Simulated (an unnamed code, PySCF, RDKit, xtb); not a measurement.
# Solving Si3NH8Cl, step by step

Task: start from the formula Si3NH8Cl, draw up candidate structures, narrow them down in stages, and characterise the one that lies lowest at 298.15 K.

Plan: many cheap relaxations first (GFN2-xTB), then density-functional screening, relaxation at B3LYP/6-31G*, vibrations and a final energy. The numbers are computed, not measured.

7 further runs of the same task are left out: 7 set aside as unsound or not needed.

## Step 1: Drawing up candidates

All bonding patterns within simple valence rules are listed by program: one Lewis structure each, at most two rings and one unusual centre or charged pair. O–O, O–halogen and N–halogen bonds and N–N–N chains are not drawn. That gives 26 candidates.

c001 N[Si@H]([SiH3])[SiH2]Cl; c023 [SiH2-][N@H+]([SiH3])[SiH2]Cl; c030 N[SiH2][SiH2][SiH2]Cl; c031 [SiH3][SiH2][NH2+][SiH-]Cl; c052 [SiH2-][NH2+][SiH2][SiH2]Cl; c077 [NH3+][Si-]([SiH3])[SiH2]Cl; c084 [SiH3][NH2+][SiH-][SiH2]Cl; c102 [SiH3][NH2+][Si-]([SiH3])Cl; c114 [NH3+][SiH-][SiH2][SiH2]Cl; c155 [SiH2]=[Si@H-](Cl)[NH2+][SiH3]; c207 [SiH3][NH+]([SiH3])[SiH-]Cl; c281 N[Si@H](Cl)[SiH2][SiH3]; c344 [NH3+][Si@H-](=[SiH2])[SiH2]Cl; c381 [SiH3]N[Si@H]([SiH3])Cl; c405 [SiH3][SiH2]N[SiH2]Cl; c407 N[SiH2][Si@H]([SiH3])Cl; c581 [NH3+][Si@-](=[SiH2])([SiH3])Cl; c638 [NH3+][Si-](Cl)[SiH2][SiH3]; c657 [SiH2-][NH2+][Si@H]([SiH3])Cl; c724 [NH3+][Si@H-]([SiH3])=[SiH]Cl; c851 [SiH3]N([SiH3])[SiH2]Cl; c887 [NH3+][Si@H-](Cl)=[SiH][SiH3]; c943 [NH3+][SiH-][Si@H]([SiH3])Cl; c955 N[Si]([SiH3])([SiH3])Cl; c980 [SiH3]N[SiH2][SiH2]Cl; c991 [SiH3][SiH-][NH2+][SiH2]Cl.

Candidates are built by distance geometry, with a force field where one applies, in up to four conformers (letters a to d). 3 starts with atoms placed at random are added, to find patterns that the rules miss.

## Step 2: Cheap relaxation of all starts

All 68 starts are relaxed the same way. One of them, c407a (enumerated, embedded by distance geometry and MMFF94), in full:

Input file start.xyz:

```xyz
13
c407a
Cl    -0.873663    -0.659137     0.985473
N     -1.250289     0.209149    -2.946031
Si     0.267977     0.109999    -2.284284
Si     0.381073     0.593394    -0.009461
Si     2.568737     0.242272     0.532094
H     -1.916477    -0.446857    -2.566812
H     -1.169787    -0.014524    -3.949181
H      0.691714    -1.317135    -2.496704
H      1.215650     0.894787    -3.043794
H     -0.044299     1.981784     0.275626
H      2.996321    -1.161557     0.293715
H      2.813876     0.537614     2.029880
H      3.432612     1.128968    -0.204899
```

The run is started by

```sh
$ xtb start.xyz --gfn 2 --opt
```

Standard output, cut to the lines that bear on the results:

```text
* xtb version 6.7.1
[...]
          :  # basis functions                  52          :
[...]
          :  # electrons                        32          :
[...]
          :  Hamiltonian                  GFN2-xTB          :
[...]
          :  net charge                          0          :
          :  unpaired electrons                  0          :
[...]
   *** convergence criteria satisfied after 16 iterations ***
[...]
   *** GEOMETRY OPTIMIZATION CONVERGED AFTER 17 ITERATIONS ***
[...]
   *** convergence criteria satisfied after 3 iterations ***
[...]
         ::                     SUMMARY                     ::
         :::::::::::::::::::::::::::::::::::::::::::::::::::::
         :: total energy             -16.778223258382 Eh    ::
         :: gradient norm              0.000317652825 Eh/a0 ::
         :: HOMO-LUMO gap              3.764780604857 eV    ::
         ::.................................................::
         :: SCC energy               -16.904037241745 Eh    ::
         :: -> isotropic ES            0.043604780866 Eh    ::
         :: -> anisotropic ES          0.002214756230 Eh    ::
         :: -> anisotropic XC          0.005855542973 Eh    ::
         :: -> dispersion             -0.010537374777 Eh    ::
         :: repulsion energy           0.125813983363 Eh    ::
         :: add. restraining           0.000000000000 Eh    ::
         :: total charge               0.000000000000 e     ::
         :::::::::::::::::::::::::::::::::::::::::::::::::::::
[...]
        16        2.0000           -0.3554862              -9.6733 (HOMO)
        17                         -0.2171330              -5.9085 (LUMO)
[...]
          | TOTAL ENERGY              -16.778223258382 Eh   |
          | GRADIENT NORM               0.000317652825 Eh/α |
          | HOMO-LUMO GAP               3.764780604857 eV   |
           -------------------------------------------------
[...]
```

## Step 3: What the search left

68 of the 68 relaxations converged; 2 ended on a minimum already found. 66 distinct structures remain, the lowest 22 here:

```csv
label,start,SMILES after,spin,energy (kcal/mol),note
c851a,drawn,[SiH3]N([SiH3])[SiH2]Cl,singlet,0.0,
c980b,drawn,[SiH3]N[SiH2][SiH2]Cl,singlet,23.5,
c980a,drawn,[SiH3]N[SiH2][SiH2]Cl,singlet,24.0,
c980c,drawn,[SiH3]N[SiH2][SiH2]Cl,singlet,24.4,
c381a,drawn,[SiH3]N[Si@H]([SiH3])Cl,singlet,24.6,
c381b,drawn,[SiH3]N[Si@H]([SiH3])Cl,singlet,24.7,
c405a,drawn,[SiH3][SiH2]N[SiH2]Cl,singlet,24.8,
c405b,drawn,[SiH3][SiH2]N[SiH2]Cl,singlet,25.0,
c405c,drawn,[SiH3][SiH2]N[SiH2]Cl,singlet,25.0,
c381c,drawn,[SiH3]N[Si@H]([SiH3])Cl,singlet,25.2,
c207a,drawn,[SiH3][NH]1[SiH3][SiH]1[Cl] ‡,singlet,47.0,bonds changed
c207b,drawn,[SiH3][NH]1[SiH3][SiH]1[Cl] ‡,singlet,47.2,bonds changed
c023c,drawn,[Cl][SiH2][NH]1[SiH2][SiH3]1 ‡,singlet,52.2,bonds changed
c001b,drawn,N[Si@H]([SiH3])[SiH2]Cl,singlet,53.1,
c657c,drawn,N[SiH2][Si@H]([SiH3])Cl,singlet,53.2,bonds changed
c023b,drawn,[SiH3][NH]1[SiH2][SiH2]1[Cl] ‡,singlet,53.9,bonds changed
c001c,drawn,N[Si@H]([SiH3])[SiH2]Cl,singlet,54.0,
c030a,drawn,N[SiH2][SiH2][SiH2]Cl,singlet,54.0,
c001a,drawn,N[Si@H]([SiH3])[SiH2]Cl,singlet,54.1,
c407a,drawn,N[SiH2][Si@H]([SiH3])Cl,singlet,54.1,
c030c,drawn,N[SiH2][SiH2][SiH2]Cl,singlet,54.4,
c407c,drawn,N[SiH2][Si@H]([SiH3])Cl,singlet,54.6,
```

‡ marks the bonded skeleton alone, with all bonds drawn single: no Lewis structure was assigned that passes a check against the bond lengths.

## Step 4: Single points on the low minima

A choice of the minima (the low ones first, few conformers of a pattern, up to a cap) and the lowest that fell apart get a single point at r2SCAN-D4/def2-SVP on the tight-binding geometry, and one at HF/STO-3G for comparison. The lowest singlets are also tried as triplets at the same geometry (label ending in t). Within 30 kcal/mol but not screened, among others: c980c, c405c, c381c. The first, c851a:

Input file input.yaml:

```yaml
crystal:
  periodic: [false, false, false]
  atoms:
    - {symbol: Cl, position_ang: [-0.322823, 2.652647, -1.249327]}
    - {symbol: "N", position_ang: [0.941892, -0.092833, -0.876519]}
    - {symbol: Si, position_ang: [2.139568, 0.324383, 0.331107]}
    - {symbol: Si, position_ang: [0.381553, -1.744531, -0.997732]}
    - {symbol: Si, position_ang: [0.558018, 1.071119, -2.103838]}
    - {symbol: H, position_ang: [2.003459, 1.745060, 0.639339]}
    - {symbol: H, position_ang: [3.472786, 0.047620, -0.213037]}
    - {symbol: H, position_ang: [1.868100, -0.500191, 1.504223]}
    - {symbol: H, position_ang: [1.341372, -2.519326, -1.790770]}
    - {symbol: H, position_ang: [-0.923471, -1.721659, -1.654208]}
    - {symbol: H, position_ang: [0.276098, -2.272328, 0.359428]}
    - {symbol: H, position_ang: [1.774319, 1.535043, -2.765157]}
    - {symbol: H, position_ang: [-0.385370, 0.472038, -3.035316]}
basis:
  gaussian:
    orbitals: def2-SVP
hamiltonian:
  xc: r2scan
  dispersion: d4
scf:
  lower_state_search: "off"
output:
  orbitals: {seedname: orbitals}
```

The run is started by

```sh
$ dft run input.yaml --threads 2 --pin off --max-ram 4350MiB --events-out events.jsonl --progress --plain --runs-dir runs
```

Standard output, cut to the lines that bear on the results:

```text
Warning: RAYON_NUM_THREADS=2 ignored (pool sized by the plan → 2); use --threads N
Functional definition: r2SCAN
  name "r2SCAN"
[...]
1419 factors; their error is unknown
[...]
mean field -37762.16486102 eV, -1387.7339625278 hartree, gradient 2.9e-6 eV, S^2 0.000000; 0 other end points of the search recorded, 0 dependent functions left out
reference -37762.16487257 eV, -1387.7339629523 hartree; 37, 37 occupied and 89, 89 virtual orbitals, 1419 factors
Total energy: -37762.26731077 eV, -1387.7377274867 hartree
Checks for a lower state left out: stability, starts, cluster_reference, orbital_swaps, neighbouring_geometries, increment
```

It took 2.6 s on 2 threads of Intel Xeon Platinum 8259CL at 2.50GHz (Skylake/Cascade Lake), shared host; peak memory 0.18 GiB.

Relative energies in kcal/mol, each column from its lowest structure that stays in one piece:

```csv
label,SMILES,spin,GFN2-xTB,HF/STO-3G,r2SCAN-D4/def2-SVP
c851a,[SiH3]N([SiH3])[SiH2]Cl,singlet,0.0,0.0,0.0
c381b,[SiH3]N[Si@H]([SiH3])Cl,singlet,24.7,3.5,9.9
c381a,[SiH3]N[Si@H]([SiH3])Cl,singlet,24.6,6.9,12.6
c405a,[SiH3][SiH2]N[SiH2]Cl,singlet,24.8,8.8,12.7
c405b,[SiH3][SiH2]N[SiH2]Cl,singlet,25.0,8.6,12.8
c980a,[SiH3]N[SiH2][SiH2]Cl,singlet,24.0,9.7,16.5
c980b,[SiH3]N[SiH2][SiH2]Cl,singlet,23.5,10.2,16.9
c102b,[NH2][SiH3].[SiH3][Si][Cl] ‡,singlet,69.5,54.4,52.3
c851at,[SiH3]N([SiH3])[SiH2]Cl,triplet,–,–,133.2
c381bt,[SiH3]N[Si@H]([SiH3])Cl,triplet,–,–,137.8
```

‡ marks the bonded skeleton alone, with all bonds drawn single: no Lewis structure was assigned that passes a check against the bond lengths.

Measured from c851a, GFN2-xTB misplaces c381b by 15 kcal/mol against r2SCAN-D4/def2-SVP, so minima dropped on its energies alone could hide the lowest isomer.

## Step 5: Refinement at B3LYP/6-31G*

6 candidates are relaxed at B3LYP/6-31G* (chosen among the lowest in one piece). The first, c851a:

Input file input.yaml:

```yaml
basis:
  gaussian:
    orbitals: 6-31G_st_-spherical.json
crystal:
  periodic: [false, false, false]
  atoms:
    - symbol: Cl
      position_ang: [-0.322823, 2.652647, -1.249327]
    - symbol: N
      position_ang: [0.941892, -0.092833, -0.876519]
    - symbol: Si
      position_ang: [2.139568, 0.324383, 0.331107]
    - symbol: Si
      position_ang: [0.381553, -1.744531, -0.997732]
    - symbol: Si
      position_ang: [0.558018, 1.071119, -2.103838]
    - symbol: H
      position_ang: [2.003459, 1.745060, 0.639339]
    - symbol: H
      position_ang: [3.472786, 0.047620, -0.213037]
    - symbol: H
      position_ang: [1.868100, -0.500191, 1.504223]
    - symbol: H
      position_ang: [1.341372, -2.519326, -1.790770]
    - symbol: H
      position_ang: [-0.923471, -1.721659, -1.654208]
    - symbol: H
      position_ang: [0.276098, -2.272328, 0.359428]
    - symbol: H
      position_ang: [1.774319, 1.535043, -2.765157]
    - symbol: H
      position_ang: [-0.385370, 0.472038, -3.035316]
hamiltonian:
  xc: {name: B3LYP}
scf:
  lower_state_search: "off"
relax:
  f_tol: 0.003
```

The basis set 6-31G* is read from a file made from the Basis Set Exchange's data (not shown).

The run is started by

```sh
$ dft run input.yaml --threads 2 --pin off --max-ram 4350MiB --events-out events.jsonl --progress --plain --runs-dir runs
```

Standard output, cut to the lines that bear on the results:

```text
Warning: RAYON_NUM_THREADS=2 ignored (pool sized by the plan → 2); use --threads N
[...]
Functional definition: B3LYP
  name "B3LYP"
[...]
1147 factors; integrals over basis functions are off by at most 6.6e-4 eV
[...]
mean field -37778.38340034 eV, -1388.3299828547 hartree, gradient 3.6e-6 eV, S^2 0.000000; 0 other end points of the search recorded, 0 dependent functions left out
[...]
Atom 9 at    -1.032726    -1.687082    -1.388520 Å, force     0.000262     0.000113     0.000097 eV/Å
Atom 10 at     0.620998    -2.395587     0.244940 Å, force    -0.000119     0.000344     0.000062 eV/Å
Atom 11 at     1.622846     2.042457    -2.420449 Å, force     0.000363     0.000253    -0.000541 eV/Å
Atom 12 at    -0.067782     0.465509    -3.247129 Å, force     0.000981    -0.000016    -0.000761 eV/Å
Dipole moment:     0.284906    -0.288259    -0.060512 e Å
Checks for a lower state left out: stability, starts, cluster_reference, orbital_swaps, neighbouring_geometries, increment
```

Run time: 2.4 min. Hardware: 2 threads of Intel Xeon Platinum 8259CL at 2.50GHz (Skylake/Cascade Lake), shared host; peak memory 0.24 GiB.

Energy change by step (eV): 0.0000, -0.1657, -0.1762, -0.1953, -0.2072, -0.2117, -0.2172, -0.2204, -0.2245, -0.2259, -0.2267, -0.2282, -0.2281, -0.2295, -0.2307, -0.2314, -0.2325, -0.2340, -0.2353, -0.2343, -0.2358, -0.2359, -0.2360, -0.2360, -0.2361, -0.2362, -0.2363, -0.2364, -0.2365, -0.2365.

After the run. Bond lengths: N2–Si3 1.764 Å, N2–Si4 1.765 Å, Cl1–Si5 2.090 Å, N2–Si5 1.732 Å, Si3–H6 1.485 Å, Si3–H7 1.487 Å, Si3–H8 1.486 Å, Si4–H9 1.487 Å, Si4–H10 1.485 Å, Si4–H11 1.486 Å, Si5–H12 1.479 Å, Si5–H13 1.480 Å. Some angles: Si3–N2–Si4 118.8°, Si3–N2–Si5 121.3°, Si4–N2–Si5 119.8°, Cl1–Si5–N2 112.7°, N2–Si3–H6 108.0°, N2–Si3–H7 110.0°, N2–Si3–H8 111.7°, N2–Si4–H9 111.7°, N2–Si4–H10 110.3°, N2–Si4–H11 108.0°.

## Step 6: The relaxed candidates

```csv
label,spin,r2SCAN-D4/def2-SVP (kcal/mol),"B3LYP/6-31G*, relaxed (kcal/mol)",time,note
c851a,singlet,0.0,0.0,2.4 min,
c405b,singlet,12.8,10.1,2.6 min,
c405a,singlet,12.7,10.6,1.8 min,
c381b,singlet,9.9,10.8,87 s,
c381a,singlet,12.6,10.8,1.7 min,same minimum as c381b
c980a,singlet,16.5,16.7,65 s,
```

c851a: Bond lengths: N2–Si3 1.764 Å, N2–Si4 1.765 Å, Cl1–Si5 2.090 Å, N2–Si5 1.732 Å, Si3–H6 1.485 Å, Si3–H7 1.487 Å, Si3–H8 1.486 Å, Si4–H9 1.487 Å, Si4–H10 1.485 Å, Si4–H11 1.486 Å, Si5–H12 1.479 Å, Si5–H13 1.480 Å. Some angles: Si3–N2–Si4 118.8°, Si3–N2–Si5 121.3°, Si4–N2–Si5 119.8°, Cl1–Si5–N2 112.7°, N2–Si3–H6 108.0°, N2–Si3–H7 110.0°, N2–Si3–H8 111.7°, N2–Si4–H9 111.7°, N2–Si4–H10 110.3°, N2–Si4–H11 108.0°.

c405b: Bond lengths: N2–Si4 1.763 Å, Si3–Si4 2.356 Å, Cl1–Si5 2.095 Å, N2–Si5 1.724 Å, Si3–H6 1.491 Å, Si3–H7 1.488 Å, Si3–H8 1.491 Å, Si4–H9 1.487 Å, Si4–H10 1.492 Å, N2–H11 1.017 Å, Si5–H12 1.480 Å, Si5–H13 1.477 Å. Some angles: N2–Si4–Si3 113.1°, Si4–N2–Si5 128.8°, Cl1–Si5–N2 114.0°, N2–Si4–H9 106.0°, N2–Si4–H10 109.8°, Si3–Si4–H9 110.6°, Si3–Si4–H10 109.0°, Si4–N2–H11 115.6°, Si5–N2–H11 114.9°, Si4–Si3–H6 110.2°.

c405a: Bond lengths: N2–Si4 1.763 Å, Si3–Si4 2.353 Å, Cl1–Si5 2.094 Å, N2–Si5 1.723 Å, Si3–H6 1.488 Å, Si3–H7 1.488 Å, Si3–H8 1.490 Å, Si4–H9 1.493 Å, Si4–H10 1.491 Å, N2–H11 1.018 Å, Si5–H12 1.480 Å, Si5–H13 1.478 Å. Some angles: N2–Si4–Si3 112.4°, Si4–N2–Si5 130.9°, Cl1–Si5–N2 114.3°, N2–Si4–H9 112.2°, N2–Si4–H10 107.4°, Si3–Si4–H9 108.9°, Si3–Si4–H10 109.3°, Si4–N2–H11 113.7°, Si5–N2–H11 114.2°, Si4–Si3–H6 112.2°.

c381b: Bond lengths: N2–Si3 1.753 Å, Cl1–Si4 2.112 Å, N2–Si4 1.733 Å, Si4–Si5 2.351 Å, Si3–H6 1.487 Å, Si3–H7 1.484 Å, Si3–H8 1.488 Å, N2–H9 1.018 Å, Si4–H10 1.485 Å, Si5–H11 1.488 Å, Si5–H12 1.489 Å, Si5–H13 1.486 Å. Some angles: Si3–N2–Si4 130.6°, Cl1–Si4–N2 112.7°, Cl1–Si4–Si5 106.7°, N2–Si4–Si5 113.4°, N2–Si3–H6 109.5°, N2–Si3–H7 107.1°, N2–Si3–H8 113.5°, Si3–N2–H9 114.7°, Si4–N2–H9 113.4°, Cl1–Si4–H10 104.4°.

## Step 7: Harmonic analysis of the finalists

The lowest few in one piece go on as finalists (c381b, c980a drop out). Harmonic vibrations at B3LYP/6-31G* test each finalist and give the zero-point energy and the thermal terms. The first, c851a:

Input file input.yaml:

```yaml
basis:
  gaussian:
    orbitals: 6-31G_st_-spherical.json
crystal:
  periodic: [false, false, false]
  atoms:
    - {symbol: Cl, position_ang: [-0.981366, 2.330441, -1.247979]}
    - {symbol: "N", position_ang: [1.066850, -0.093317, -0.957598]}
    - {symbol: Si, position_ang: [2.211236, 0.282504, 0.330659]}
    - {symbol: Si, position_ang: [0.416348, -1.730380, -1.067973]}
    - {symbol: Si, position_ang: [0.520524, 1.125438, -2.059669]}
    - {symbol: H, position_ang: [2.724200, 1.656644, 0.101826]}
    - {symbol: H, position_ang: [3.342098, -0.683228, 0.305017]}
    - {symbol: H, position_ang: [1.573978, 0.210787, 1.671258]}
    - {symbol: H, position_ang: [1.108297, -2.527144, -2.116190]}
    - {symbol: H, position_ang: [-1.032726, -1.687082, -1.388520]}
    - {symbol: H, position_ang: [0.620998, -2.395587, 0.244940]}
    - {symbol: H, position_ang: [1.622846, 2.042457, -2.420449]}
    - {symbol: H, position_ang: [-0.067782, 0.465509, -3.247129]}
total_charge: 0
hamiltonian:
  xc: {name: B3LYP}
scf:
  lower_state_search: "off"
phonons: {}
```

The basis set 6-31G* is read from a file made from the Basis Set Exchange's data (not shown).

The run is started by

```sh
$ dft run input.yaml --threads 2 --pin off --max-ram 4350MiB --events-out events.jsonl --progress --plain --runs-dir runs
```

Standard output, cut to the lines that bear on the results:

```text
Warning: RAYON_NUM_THREADS=2 ignored (pool sized by the plan → 2); use --threads N
[... 2 set-up lines as earlier in the session ...]
[...]
1144 factors; integrals over basis functions are off by at most 7.1e-4 eV
[...]
mean field -37778.62012425 eV, -1388.3386822978 hartree, gradient 7.2e-6 eV, S^2 0.000000; 0 other end points of the search recorded, 0 dependent functions left out
[...]
Atom 12 at    -0.067782     0.465509    -3.247129 Å, force     0.000974     0.000019    -0.000779 eV/Å
Dipole moment:     0.284907    -0.288260    -0.060510 e Å
Vibrations: 33.09 48.40 92.29 109.49 180.91 204.14 273.75 471.68 537.55 596.43 672.01 687.91 691.79 728.25 758.60 907.80 944.35 946.34 953.09 956.96 969.43 973.76 991.26 1003.72 1033.55 2244.71 2250.60 2253.35 2261.30 2266.19 2271.09 2284.67 2299.52 cm⁻¹, zero-point energy 2.101406 eV
Checks for a lower state left out: stability, starts, cluster_reference, orbital_swaps, neighbouring_geometries, increment
```

Wall time 4.4 min (2 threads of Intel Xeon Platinum 8259CL at 2.50GHz (Skylake/Cascade Lake), shared host); peak memory 0.24 GiB.

## Step 8: Zero-point energy and free-energy terms

At 298.15 K and 1 atm, ideal gas, rigid rotor and harmonic oscillator:

```csv
label,SMILES,spin,point group,lowest mode (cm⁻¹),zero-point (kcal/mol),G − E (kcal/mol)
c851a,[SiH3]N([SiH3])[SiH2]Cl,singlet,C1,33,48.5,25.3
c405b,[SiH3][SiH2]N[SiH2]Cl,singlet,C1,24,49.1,25.7
c405a,[SiH3][SiH2]N[SiH2]Cl,singlet,C1,24,49.2,26.1
```

Chiral structures get −RT ln 2 for their mirror image.

## Step 9: Energies at the top level

Each finalist gets a single point at CCSD(T)/def2-SVP + MP2/def2-TZVPP - MP2/def2-SVP.

c851a, CCSD(T)/def2-SVP:

Input file input.yaml:

```yaml
crystal:
  periodic: [false, false, false]
  atoms:
    - symbol: Cl
      position_ang: [-0.981366, 2.330441, -1.247979]
    - symbol: "N"
      position_ang: [1.066850, -0.093317, -0.957598]
    - symbol: Si
      position_ang: [2.211236, 0.282504, 0.330659]
    - symbol: Si
      position_ang: [0.416348, -1.730380, -1.067973]
    - symbol: Si
      position_ang: [0.520524, 1.125438, -2.059669]
    - symbol: H
      position_ang: [2.724200, 1.656644, 0.101826]
    - symbol: H
      position_ang: [3.342098, -0.683228, 0.305017]
    - symbol: H
      position_ang: [1.573978, 0.210787, 1.671258]
    - symbol: H
      position_ang: [1.108297, -2.527144, -2.116190]
    - symbol: H
      position_ang: [-1.032726, -1.687082, -1.388520]
    - symbol: H
      position_ang: [0.620998, -2.395587, 0.244940]
    - symbol: H
      position_ang: [1.622846, 2.042457, -2.420449]
    - symbol: H
      position_ang: [-0.067782, 0.465509, -3.247129]
basis:
  gaussian:
    orbitals: def2-SVP
magnetization:
  spin_polarized: false
  initial_magnetization: 0
correlation:
  method: ccsd_t
  frozen_orbitals: {Si: 5, H: 0, "N": 1, Cl: 5}
```

The run is started by

```sh
$ dft run input.yaml --threads 2 --pin off --max-ram 4350MiB --events-out events.jsonl --progress --plain --runs-dir runs
```

Standard output, cut to the lines that bear on the results:

```text
Warning: RAYON_NUM_THREADS=2 ignored (pool sized by the plan → 2); use --threads N
Functional definition: HF
  name "HF"
[...]
1204 factors; integrals over basis functions are off by at most 1.1e-3 eV
[...]
mean field -37689.55082382 eV, -1385.0654458801 hartree, gradient 1.5e-6 eV, S^2 0.000000; 0 other end points of the search recorded, 0 dependent functions left out
21 core orbitals not correlated: weight in the atoms' cores, before any rotation towards them, 1.000 or more for the frozen orbitals, at most 0.000 for the correlated occupied ones
reference -37689.55082382 eV, -1385.0654458801 hartree; 16, 16 occupied and 89, 89 virtual orbitals, 1204 factors
second order -16.31092992 eV of doubles, -0.00000000 eV of singles
cycle   1  -17.66972402 eV  change    -1.4e0 eV  update   1.0e-1
[...]
cycle   8  -18.33659485 eV  change   -2.4e-5 eV  update   3.0e-5
perturbative correction -0.46521040 eV, -0.0170961669 hartree
Total energy: -37708.35262907 eV, -1385.7563994789 hartree
```

Run time: 11 s. Hardware: 2 threads of Intel Xeon Platinum 8259CL at 2.50GHz (Skylake/Cascade Lake), shared host; peak memory 0.64 GiB.

## Step 10: c851a at MP2/def2-TZVPP

Input file input.yaml:

```yaml
crystal:
  periodic: [false, false, false]
  atoms:
    - {symbol: Cl, position_ang: [-0.981366, 2.330441, -1.247979]}
    - {symbol: "N", position_ang: [1.066850, -0.093317, -0.957598]}
    - {symbol: Si, position_ang: [2.211236, 0.282504, 0.330659]}
    - {symbol: Si, position_ang: [0.416348, -1.730380, -1.067973]}
    - {symbol: Si, position_ang: [0.520524, 1.125438, -2.059669]}
    - {symbol: H, position_ang: [2.724200, 1.656644, 0.101826]}
    - {symbol: H, position_ang: [3.342098, -0.683228, 0.305017]}
    - {symbol: H, position_ang: [1.573978, 0.210787, 1.671258]}
    - {symbol: H, position_ang: [1.108297, -2.527144, -2.116190]}
    - {symbol: H, position_ang: [-1.032726, -1.687082, -1.388520]}
    - {symbol: H, position_ang: [0.620998, -2.395587, 0.244940]}
    - {symbol: H, position_ang: [1.622846, 2.042457, -2.420449]}
    - {symbol: H, position_ang: [-0.067782, 0.465509, -3.247129]}
basis:
  gaussian: {orbitals: def2-TZVPP}
correlation: {method: mp2, frozen_orbitals: {Si: 5, H: 0, "N": 1, Cl: 5}}
```

The run is started by

```sh
$ dft run input.yaml --threads 2 --pin off --max-ram 4350MiB --events-out events.jsonl --progress --plain --runs-dir runs
```

Standard output, cut to the lines that bear on the results:

```text
Warning: RAYON_NUM_THREADS=2 ignored (pool sized by the plan → 2); use --threads N
[... 2 set-up lines as earlier in the session ...]
[...]
1772 factors; integrals over basis functions are off by at most 9.2e-4 eV
[...]
mean field -37704.28674550 eV, -1385.6069810135 hartree, gradient 3.8e-6 eV, S^2 0.000000; 0 other end points of the search recorded, 0 dependent functions left out
21 core orbitals not correlated: weight in the atoms' cores, before any rotation towards them, 1.000 or more for the frozen orbitals, at most 0.000 for the correlated occupied ones
reference -37704.28674550 eV, -1385.6069810135 hartree; 16, 16 occupied and 274, 274 virtual orbitals, 1772 factors
second order -21.10062444 eV of doubles, -0.00000000 eV of singles
Total energy: -37725.38736994 eV, -1386.3824146592 hartree
```

It took 12 s on 2 threads of Intel Xeon Platinum 8259CL at 2.50GHz (Skylake/Cascade Lake), shared host; peak memory 0.95 GiB.

(Part 1 of 2 ends here.)
